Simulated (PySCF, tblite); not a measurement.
**C₃H₁₀BN: geometry, infrared bands, NMR shifts and spin-spin couplings**

Aim: predict the infrared bands, NMR shifts and spin-spin couplings of C₃H₁₀BN (`C=CC[BH2-][NH3+]`).

The runs use tblite 0.8.0 and PySCF 2.14.0, with density-fitted response routines of our own; the level of theory stands in each step. All values are computed, except where a source is named. Atoms are numbered from 0 throughout.

## 1. The starting structure

15 atoms, charge 0, multiplicity 1; geometry from: force field or distance geometry start.

Bonds of the start (Å): C0–C1 1.35, C1–C2 1.46, C2–B3 1.59, B3–N4 1.53, C0–H5 1.08, C0–H6 1.10, C1–H7 1.12, C2–H8 1.11, C2–H9 1.12, B3–H10 1.18, B3–H11 1.20, N4–H12 1.07, N4–H13 1.06, N4–H14 1.06.

## 2. Relaxing the molecule with GFN2-xTB

The job: settings as JSON, then the geometry in Å.

```
{"job": {"kind": "relax", "xc": "GFN2-xTB", "basis": "xTB"}, "charge": 0, "multiplicity": 1}
C      2.641700    -0.210400    -0.089700
C      1.434500     0.264300     0.275500
C      0.333000     0.259000    -0.684900
B     -0.926300    -0.596000    -0.225500
N     -2.189800     0.258200    -0.238000
H      3.418000    -0.190300     0.658700
H      2.805100    -0.586800    -1.107600
H      1.284200     0.646700     1.313000
H     -0.029000     1.302000    -0.822700
H      0.704700    -0.040300    -1.699100
H     -1.102700    -1.442000    -1.029300
H     -0.794200    -1.066700     0.869600
H     -2.960600    -0.176200     0.356600
H     -2.609300     0.341600    -1.209600
H     -2.013700     1.245000     0.105500
```

Run with:

```
$ OMP_NUM_THREADS=1 python probes_run.py task.json out
```

The driver reads the jobs from task.json and runs them one after another.

What it wrote:

```text
step      E/eV     max force
  0    -424.77012    3.695
  1    -425.07225    1.416
  2    -425.13374    1.181
  3    -425.17016    0.479
  4    -425.20480    0.509
  5    -425.21420    0.303
  6    -425.22299    0.189
  7    -425.22934    0.213
  8    -425.23390    0.185
  9    -425.23689    0.121
 10    -425.23951    0.145
 11    -425.24164    0.122
 12    -425.24337    0.101
 13    -425.24491    0.100
 14    -425.24648    0.099
 15    -425.24793    0.083
 16    -425.24904    0.072
 17    -425.24990    0.078
 18    -425.25075    0.086
 19    -425.25167    0.081
 20    -425.25247    0.067
 21    -425.25303    0.052
 22    -425.25345    0.060
 23    -425.25392    0.067
 24    -425.25446    0.066
 25    -425.25502    0.067
 26    -425.25558    0.061
 27    -425.25620    0.100
 28    -425.25706    0.118
 29    -425.25820    0.096
 30    -425.25943    0.089
 31    -425.26054    0.094
 32    -425.26161    0.117
 33    -425.26284    0.138
 34    -425.26419    0.117
 35    -425.26529    0.084
 36    -425.26557    0.130
 37    -425.26634    0.054
 38    -425.26666    0.045
 39    -425.26740    0.048
 40    -425.26766    0.044
 41    -425.26794    0.045
 42    -425.26815    0.047
 43    -425.26839    0.036
 44    -425.26856    0.036
 45    -425.26871    0.034
 46    -425.26888    0.033
 47    -425.26908    0.034
 48    -425.26928    0.034
 49    -425.26945    0.030
 50    -425.26958    0.027
 51    -425.26970    0.027
 52    -425.26979    0.021
 53    -425.26986    0.018
 54    -425.26992    0.019
 55    -425.27000    0.020
 56    -425.27006    0.021
 57    -425.27011    0.020
 58    -425.27015    0.016
 59    -425.27018    0.014
 60    -425.27021    0.011
 61    -425.27023    0.013
 62    -425.27025    0.013
 63    -425.27027    0.015
 64    -425.27030    0.016
 65    -425.27033    0.012
 66    -425.27036    0.015
 67    -425.27039    0.019
 68    -425.27044    0.022
 69    -425.27052    0.024
 70    -425.27060    0.023
 71    -425.27070    0.023
 72    -425.27080    0.026
 73    -425.27096    0.035
 74    -425.27121    0.043
 75    -425.27157    0.049
 76    -425.27207    0.063
 77    -425.27286    0.080
 78    -425.27422    0.131
 79    -425.27629    0.200
 80    -425.27083    0.389
 81    -425.28274    0.176
 82    -425.28594    0.144
 83    -425.28876    0.205
 84    -425.29197    0.118
 85    -425.29349    0.110
 86    -425.29739    0.151
 87    -425.29916    0.121
 88    -425.30091    0.081
 89    -425.30207    0.073
 90    -425.30289    0.077
 91    -425.30391    0.098
 92    -425.30532    0.071
 93    -425.30591    0.069
 94    -425.30672    0.083
 95    -425.30741    0.080
 96    -425.30810    0.086
 97    -425.30878    0.052
 98    -425.30936    0.053
 99    -425.30991    0.042
100    -425.31018    0.041
101    -425.31036    0.038
102    -425.31061    0.035
103    -425.31096    0.040
104    -425.31134    0.054
105    -425.31169    0.041
106    -425.31210    0.057
107    -425.31267    0.075
108    -425.31356    0.069
109    -425.31455    0.091
110    -425.31585    0.084
111    -425.31746    0.112
112    -425.31923    0.092
113    -425.32051    0.098
114    -425.32124    0.075
115    -425.32201    0.076
116    -425.32263    0.075
117    -425.32316    0.101
118    -425.32377    0.053
119    -425.32413    0.055
120    -425.32451    0.052
121    -425.32492    0.055
122    -425.32525    0.053
123    -425.32544    0.026
124    -425.32555    0.042
125    -425.32565    0.047
126    -425.32578    0.043
127    -425.32595    0.031
128    -425.32608    0.029
129    -425.32622    0.023
130    -425.32631    0.024
131    -425.32637    0.023
132    -425.32643    0.020
133    -425.32648    0.017
134    -425.32653    0.016
135    -425.32656    0.018
136    -425.32659    0.013
137    -425.32662    0.011
138    -425.32665    0.013
139    -425.32668    0.017
140    -425.32672    0.016
141    -425.32676    0.014
142    -425.32679    0.011
143    -425.32682    0.011
144    -425.32685    0.009
```

Relaxation path: (not every step is listed)

```
step  energy from step 0 (eV)  largest force (eV/Å)
   0                   0.0000                3.6953
   1                  -0.3021                1.4159
   2                  -0.3636                1.1814
   3                  -0.4000                0.4789
   4                  -0.4347                0.5087
   5                  -0.4441                0.3025
   6                  -0.4529                0.1888
   7                  -0.4592                0.2127
   8                  -0.4638                0.1855
  21                  -0.4829                0.0521
  34                  -0.4941                0.1165
  47                  -0.4990                0.0336
  60                  -0.5001                0.0109
  73                  -0.5008                0.0355
  86                  -0.5273                0.1511
  99                  -0.5398                0.0424
 112                  -0.5491                0.0923
 125                  -0.5555                0.0468
 138                  -0.5565                0.0132
 139                  -0.5566                0.0167
 140                  -0.5566                0.0164
 141                  -0.5566                0.0144
 142                  -0.5567                0.0108
 143                  -0.5567                0.0114
 144                  -0.5567                0.0093
```

Distances of close pairs at the start and the end, largest changes first:

```
  bond  before (Å)  after (Å)  change (Å)
 B3–N4       1.525      1.656      +0.131
N4–H12       1.066      1.014      -0.052
 C2–B3       1.590      1.639      +0.049
N4–H13       1.062      1.014      -0.047
N4–H14       1.060      1.014      -0.046
 C1–H7       1.116      1.083      -0.033
 C0–C1       1.348      1.322      -0.026
 C2–H9       1.121      1.095      -0.026
```

The final coordinates are the input of the step that follows.

## 3. Infrared spectrum with GFN2-xTB

The job: settings as JSON, then the geometry in Å.

```
{"job": {"kind": "ir", "xc": "GFN2-xTB", "basis": "xTB"}, "charge": 0, "multiplicity": 1}
C      2.617020    -0.341203    -0.393096
C      1.592826     0.188773     0.252497
C      0.281384     0.542150    -0.352507
B     -0.913302    -0.434289     0.199623
N     -2.268200     0.077766    -0.604019
H      3.535962    -0.607449     0.103210
H      2.577947    -0.537258    -1.453132
H      1.665980     0.363500     1.319066
H      0.057639     1.584761    -0.098402
H      0.368627     0.481800    -1.442224
H     -0.771659    -1.573941    -0.112975
H     -1.153892    -0.284842     1.356192
H     -3.064230    -0.483679    -0.323096
H     -2.101497    -0.021551    -1.599445
H     -2.429019     1.053452    -0.379259
```

What it wrote:

```text
mode    cm-1     km/mol
  1      63.2     21.70
  2      95.2      4.49
  3     176.0      2.07
  4     203.5     20.77
  5     310.0      1.40
  6     423.2      0.88
  7     607.9     11.68
  8     623.4     13.79
  9     655.7     45.29
 10     693.7     40.67
 11     715.4      5.53
 12     865.8     26.94
 13     906.8     10.90
 14     951.9     13.85
 15     979.8     71.24
 16    1010.0      3.16
 17    1022.4      6.36
 18    1083.7    148.17
 19    1108.0     44.40
 20    1203.5    268.03
 21    1208.9      8.58
 22    1242.5     79.18
 23    1247.7     27.82
 24    1304.5      6.96
 25    1424.4     15.55
 26    1494.2     45.88
 27    1497.1     24.26
 28    1502.5     25.80
 29    1715.1     43.42
 30    2457.8    260.32
 31    2470.8    179.16
 32    2907.6    127.62
 33    2936.5     90.03
 34    3041.3     63.65
 35    3083.8     40.93
 36    3104.0    100.83
 37    3414.7      4.28
 38    3436.4     11.65
 39    3442.6     11.84
```

The strongest bands and the atoms that carry them (share of the mass-weighted mode):

```
cm⁻¹  km/mol                                  atoms
1084   148.2            H10 42 %, H11 24 %, B3 18 %
1204   268.0  H13 21 %, H14 20 %, H12 20 %, H8 11 %
1242    79.2                     H10 36 %, H11 35 %
2458   260.3                     H11 71 %, H10 19 %
2471   179.2                     H10 74 %, H11 22 %
2908   127.6                                H8 86 %
2936    90.0                                H9 87 %
3104   100.8                       H5 61 %, H6 28 %
```

## 4. Shielding tensors: PBE0/pcSseg-1

Settings changed since step 3:

```diff
@@ -1,2 +1,2 @@
-{"job": {"kind": "ir", "xc": "GFN2-xTB", "basis": "xTB"}, "charge": 0, "multiplicity": 1}
+{"job": {"kind": "nmr", "xc": "PBE0", "basis": "pcSseg-1"}, "charge": 0, "multiplicity": 1}
 C      2.617020    -0.341203    -0.393096
```

With the program's defaults for keys left out, this is: GIAO PBE0/pcSseg-1 NMR shielding, non-relativistic, gas phase.

What it wrote:

```text
coarse grid: 11608 points
cycle   1  E = -199.5474473605  dE =  3.530e-01  |g| = 4.844e-01  |ddm| = 3.157e+00
cycle   2  E = -199.5517025111  dE = -4.255e-03  |g| = 4.949e-01  |ddm| = 1.079e+00
cycle   3  E = -199.6211981157  dE = -6.950e-02  |g| = 6.390e-02  |ddm| = 5.499e-01
cycle   4  E = -199.6218673858  dE = -6.693e-04  |g| = 3.918e-02  |ddm| = 7.995e-02
cycle   5  E = -199.6222478926  dE = -3.805e-04  |g| = 7.292e-03  |ddm| = 3.300e-02
cycle   6  E = -199.6222612569  dE = -1.336e-05  |g| = 1.943e-03  |ddm| = 7.781e-03
cycle   7  E = -199.6222621854  dE = -9.285e-07  |g| = 2.554e-04  |ddm| = 1.597e-03
final grid: 109544 points
cycle   8  E = -199.6471839260  dE = -4.102e-05  |g| = 8.223e-03  |ddm| = 2.551e-02
cycle   9  E = -199.6471789217  dE =  5.004e-06  |g| = 9.563e-03  |ddm| = 1.528e-02
cycle  10  E = -199.6472012240  dE = -2.230e-05  |g| = 1.095e-03  |ddm| = 8.092e-03
cycle  11  E = -199.6472015100  dE = -2.860e-07  |g| = 2.746e-04  |ddm| = 9.731e-04
cycle  12  E = -199.6472015273  dE = -1.726e-08  |g| = 9.836e-05  |ddm| = 2.671e-04
cycle  13  E = -199.6472015295  dE = -2.244e-09  |g| = 1.750e-05  |ddm| = 8.072e-05
cycle  14  E = -199.6472015296  dE = -6.719e-11  |g| = 4.781e-06  |ddm| = 1.939e-05
converged SCF energy = -199.6472015296

GIAO shielding tensors (ppm)
atom      isotropic    diamagn.    paramagn.     s11        s22        s33       span
  0 C       73.300     253.619    -180.319    -34.652    100.369    154.183    188.835
  1 C       36.921     254.571    -217.650    -88.835     39.538    160.059    248.894
  2 C      150.979     251.021    -100.042    128.887    146.770    177.279     48.392
  3 B      118.155     190.846     -72.691    105.969    114.237    134.258     28.289
  4 N      220.051     316.703     -96.652    212.836    219.536    227.782     14.946
  5 H       26.813      29.249      -2.436     23.916     25.663     30.859      6.943
  6 H       26.631      32.002      -5.371     23.623     25.849     30.421      6.799
  7 H       25.349      31.755      -6.406     23.191     24.427     28.429      5.238
  8 H       30.305      32.934      -2.629     27.222     29.712     33.979      6.757
  9 H       30.513      34.357      -3.844     27.548     30.834     33.156      5.608
 10 H       29.643      32.083      -2.440     26.631     30.529     31.768      5.137
 11 H       29.430      32.119      -2.689     26.292     30.175     31.823      5.531
 12 H       28.611      27.972       0.639     22.206     24.531     39.097     16.891
 13 H       29.008      30.285      -1.277     23.093     26.190     37.742     14.649
 14 H       29.062      30.086      -1.024     23.338     26.036     37.811     14.473
```

Run time: 31 s. Hardware: 1 thread of Arm Neoverse N1, shared host; peak memory 0.63 GiB.

Shifts follow as δ = σ(reference) − σ, with reference shieldings (ppm) from runs at the same level and on the same kind of geometry: 1H TMS 31.72, 13C TMS 186.9, 15N NH3 267.7, 11B BF3·OEt2 100.1. The references are single molecules in the gas phase, so shifts against H2O, NH3, PH3, H3PO4 or CFCl3 are not on the usual liquid scales and can be off by tens of ppm. Atoms listed in one row are averaged.

```
        atoms                                     environment  σ (ppm)  δ (ppm)  δ scaled to CDCl3
           C1                                       alkene CH     36.9    150.0              144.5
           C0                            terminal =CH2 carbon     73.3    113.6              109.0
           C2                     allylic sp3 CH2 bonded to B    151.0     35.9               33.2
           H7                        hydrogen on an alkene CH    25.35     6.37               6.11
           H6              hydrogen on a terminal =CH2 carbon    26.63     5.09               4.90
           H5              hydrogen on a terminal =CH2 carbon    26.81     4.90               4.73
H12, H13, H14  hydrogen on a donor nitrogen of a Lewis adduct    28.89     2.82                  –
     H10, H11              hydrogen on a boron bonded to C, N    29.54     2.18                  –
       H8, H9      hydrogen on an allylic sp3 CH2 bonded to B    30.41     1.31               1.34
           B3                       boron bonded to C, N, 2 H    118.2    -18.1                  –
           N4                donor nitrogen of a Lewis adduct    220.1     47.7                  –
```

The scaled column applies a straight-line fit of computed shieldings to shifts measured in CDCl3 (root-mean-square error 0.16 ppm for H, 1.9 ppm for C).

Charges from the same density, by scheme (e):

```
atoms  Mulliken    IAO  Hirshfeld  ESP fit
   C0     -0.18  -0.35      -0.13    -0.54
   C1     -0.22  -0.10      -0.03    -0.10
   C2     -0.38  -0.39      -0.16    -0.17
   B3      0.04  -0.20      -0.03     0.39
   N4     -0.34  -0.42      -0.08    -0.78
```

Mayer bond orders: C0–C1 1.99, C1–C2 1.08, C2–B3 0.91, B3–N4 0.57.

Orbitals, density, ELF and potential are computed afterwards from the orbital file.

Frontier orbitals at PBE0/pcSseg-1, with the share of their density that lies nearest to each atom:

```
orbital  energy (eV)                                 lies on
   HOMO        -6.28               C0 36 %; C1 24 %; C2 10 %
   LUMO         0.22  H12, H13, H14 about 25 % each; N4 10 %
```

ELF in a plane through or near 7 of the atoms.

Values, 10 rows by 14 columns:
```
0.00 0.00 0.00 0.00 0.00 0.00 0.00 0.00 0.00 0.00 0.00 0.00 0.00 0.00
0.00 0.00 0.00 0.00 0.00 0.00 0.00 0.00 0.00 0.00 0.00 0.00 0.00 0.00
0.00 0.00 0.00 0.11 0.72 0.03 0.08 0.11 0.00 0.19 0.02 0.00 0.00 0.00
0.00 0.00 0.01 0.71 1.00 0.33 0.86 0.76 0.02 0.99 0.75 0.02 0.00 0.00
0.00 0.00 0.34 0.55 0.53 0.25 0.43 0.46 0.11 0.86 0.61 0.18 0.00 0.00
0.00 0.01 0.99 0.99 0.57 0.62 0.56 0.86 0.10 0.81 0.92 0.78 0.00 0.00
0.00 0.00 0.52 0.39 0.11 0.78 0.07 0.50 0.97 0.16 0.08 0.04 0.00 0.00
0.00 0.00 0.00 0.00 0.19 0.87 0.01 0.91 1.00 0.88 0.01 0.00 0.00 0.00
0.00 0.00 0.00 0.00 0.00 0.02 0.00 0.35 0.89 0.23 0.00 0.00 0.00 0.00
0.00 0.00 0.00 0.00 0.00 0.00 0.00 0.00 0.00 0.00 0.00 0.00 0.00 0.00
```
The map spans 12.3 Å across and 8.5 Å up, centred on the molecule. Atoms in the plane (x, y in Å): C0 (-2.6, 0.3), B3 (0.9, -0.5), N4 (2.3, 0.2), H5 (-3.6, -0.2), H6 (-2.5, 1.3), H11 (1.1, -1.7), H13 (2.2, 1.2).

log10 of the density (e/Å³) in the same plane.

Ten even steps from '0' (-4.0) to '9' (2.0):
```
0000000000000000000000000000
0000000000000000000000000000
0000000000000000000000000000
0000001222111111011100000000
0000112333222322223221000000
0000123454334433344432100000
0001234565444544356543210000
0001345666545554467654320000
0012456676555555567765420000
0013456797656666568765430000
0013566667666667667665430000
0012455556665567665554320000
0002344455654456655443210000
0001223345544456754322100000
0000012234443345654321000000
0000001123332344443210000000
0000000012222233332210000000
0000000000001122221100000000
0000000000000011110000000000
0000000000000000000000000000
```
The map spans 12.3 Å across and 8.5 Å up, centred on the molecule. Atoms in the plane (x, y in Å): C0 (-2.6, 0.3), B3 (0.9, -0.5), N4 (2.3, 0.2), H5 (-3.6, -0.2), H6 (-2.5, 1.3), H11 (1.1, -1.7), H13 (2.2, 1.2).

On the surface of density 0.002 e/bohr³ the electrostatic potential runs from -1.61 to 2.58 V.

[end of part 1 of 2]
